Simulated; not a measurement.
# Ta3F2: one candidate structure

Where does Ta3F2 go from the start given, anti-corundum type (R-3c, No. 167)?

Program: an electronic-structure code. Level of theory: DFT PBE, scalar-relativistic, plane waves, PAW. These are calculated values, not measurements.

1 further run of the same task is left out (set aside as unsound or not needed).

### 1 The system as given

Symmetry: R-3c, No. 167, trigonal system. Conventional cell: a = 5.689 Å, b = 5.689 Å, c = 15.531 Å, α = 90.00°, β = 90.00°, γ = 120.00°. Ta (site symmetry 2) is surrounded by 4 F at 2.22 to 2.36 Å. F (site symmetry 3) is surrounded by 6 Ta at 2.22 to 2.36 Å.

Coordinates:

```cif
data_structure
_symmetry_space_group_name_H-M 'P 1'
_symmetry_Int_Tables_number 1
_cell_length_a 6.1310
_cell_length_b 6.1310
_cell_length_c 6.1310
_cell_angle_alpha 55.281
_cell_angle_beta 55.281
_cell_angle_gamma 55.281
_cell_volume 145.09
loop_
_atom_site_label
_atom_site_type_symbol
_atom_site_fract_x
_atom_site_fract_y
_atom_site_fract_z
_atom_site_occupancy
Ta1 Ta 0.05625 0.44375 0.75000 1
Ta2 Ta 0.75000 0.05625 0.44375 1
Ta3 Ta 0.44375 0.75000 0.05625 1
Ta4 Ta 0.94375 0.55625 0.25000 1
Ta5 Ta 0.25000 0.94375 0.55625 1
Ta6 Ta 0.55625 0.25000 0.94375 1
F1 F 0.85218 0.85218 0.85218 1
F2 F 0.64782 0.64782 0.64782 1
F3 F 0.14782 0.14782 0.14782 1
F4 F 0.35218 0.35218 0.35218 1
```

### 2 Probe: one point at the start

Input file input.yaml:

```yaml
crystal:
  lattice:
    - [2.8443138127, 1.6421653454, 5.1770782713]
    - [-2.8443138127, 1.6421653454, 5.1770782713]
    - [0.0, -3.2843306908, 5.1770782713]
  atoms:
    - { symbol: Ta, position: [0.05625, 0.44375, 0.75] }
    - { symbol: Ta, position: [0.75, 0.05625, 0.44375] }
    - { symbol: Ta, position: [0.44375, 0.75, 0.05625] }
    - { symbol: Ta, position: [0.94375, 0.55625, 0.25] }
    - { symbol: Ta, position: [0.25, 0.94375, 0.55625] }
    - { symbol: Ta, position: [0.55625, 0.25, 0.94375] }
    - { symbol: F, position: [0.85218, 0.85218, 0.85218] }
    - { symbol: F, position: [0.64782, 0.64782, 0.64782] }
    - { symbol: F, position: [0.14782, 0.14782, 0.14782] }
    - { symbol: F, position: [0.35218, 0.35218, 0.35218] }
basis:
  ecutwfc: 420
kpoints:
  mp_grid: { grid: [6, 6, 6] }
hamiltonian:
  xc: pbe
scf:
  occupations: { method: gaussian, width: 0.1 }
  lower_state_search: "off"
output:
  forces: true
  stress: true
  eigenvalues: true
```

The run is started by

```sh
$ dft run input.yaml --threads 1 --pin off --max-ram 2560MiB --backend cpu --events-out ev --progress --plain --runs-dir out
```

Output, cut to the lines that bear on the results:

```text
Warning: RAYON_NUM_THREADS=1 ignored (pool sized by the plan → 1); use --threads N
[...]
Pseudopotentials: kind: paw
Pseudopotential: Ta, paw, valence charge 13, recommended cutoff 420 eV (normal), Ta.paw
Pseudopotential: F, paw, valence charge 7, recommended cutoff 420 eV (normal), F.paw
Functional definition: PBE
[...]
Crystal: 10 atoms, lattice volume = 145.088 Å³
Basis set: ecut = 420 eV, 2861 PW (Γ), exchange–correlation on 90×90×90 points (8 copies of the dense FFT grid, shifted against one another)
Bands: 64, of which v1, the nominal top of the filled ones, is band 53 counted from 1 (52 counted from 0)
Symmetry: 12 space group operations
Space group: R-3c (ITA 167), of the structure as read, at distance tolerance 5.3e-5 Å
[...]
Entropy (-TS):   -0.048829 eV (-4.883 meV/atom)
Fermi energy:    16.903081 eV
[...]
--- Forces (eV/Å), atoms counted from 1 ---
  atom   1  Ta     0.60565512    -0.00000000    -0.00000000
  atom   2  Ta    -0.30282756     0.52451272    -0.00000000
  atom   3  Ta    -0.30282756    -0.52451272     0.00000000
  atom   4  Ta    -0.60565512    -0.00000000    -0.00000000
  atom   5  Ta     0.30282756    -0.52451272     0.00000000
  atom   6  Ta     0.30282756     0.52451272    -0.00000000
  atom   7  F      0.00000000    -0.00000000     1.94515881
  atom   8  F     -0.00000000     0.00000000    -1.94515881
[...]
--- Stress (GPa, compression-positive) ---
        5.957118       0.000000       0.000000
        0.000000       5.957118      -0.000000
        0.000000      -0.000000       7.137892
  P = ⅓ Tr σ = 6.3507 GPa (63.507 kbar)
--- Band table (eV; the first three rows and the last of 32) ---
[...]
```

Run time: 16 s. Hardware: 1 thread of Arm Neoverse V1, shared host; peak memory 0.53 GiB.

The probe gives pressure 6.4 GPa, largest force 1.95 eV/Å, gap on this mesh none (metal). Stress or forces are large, so a loose relaxation on a coarse mesh comes first.

(Part 1 of 3 ends here.)
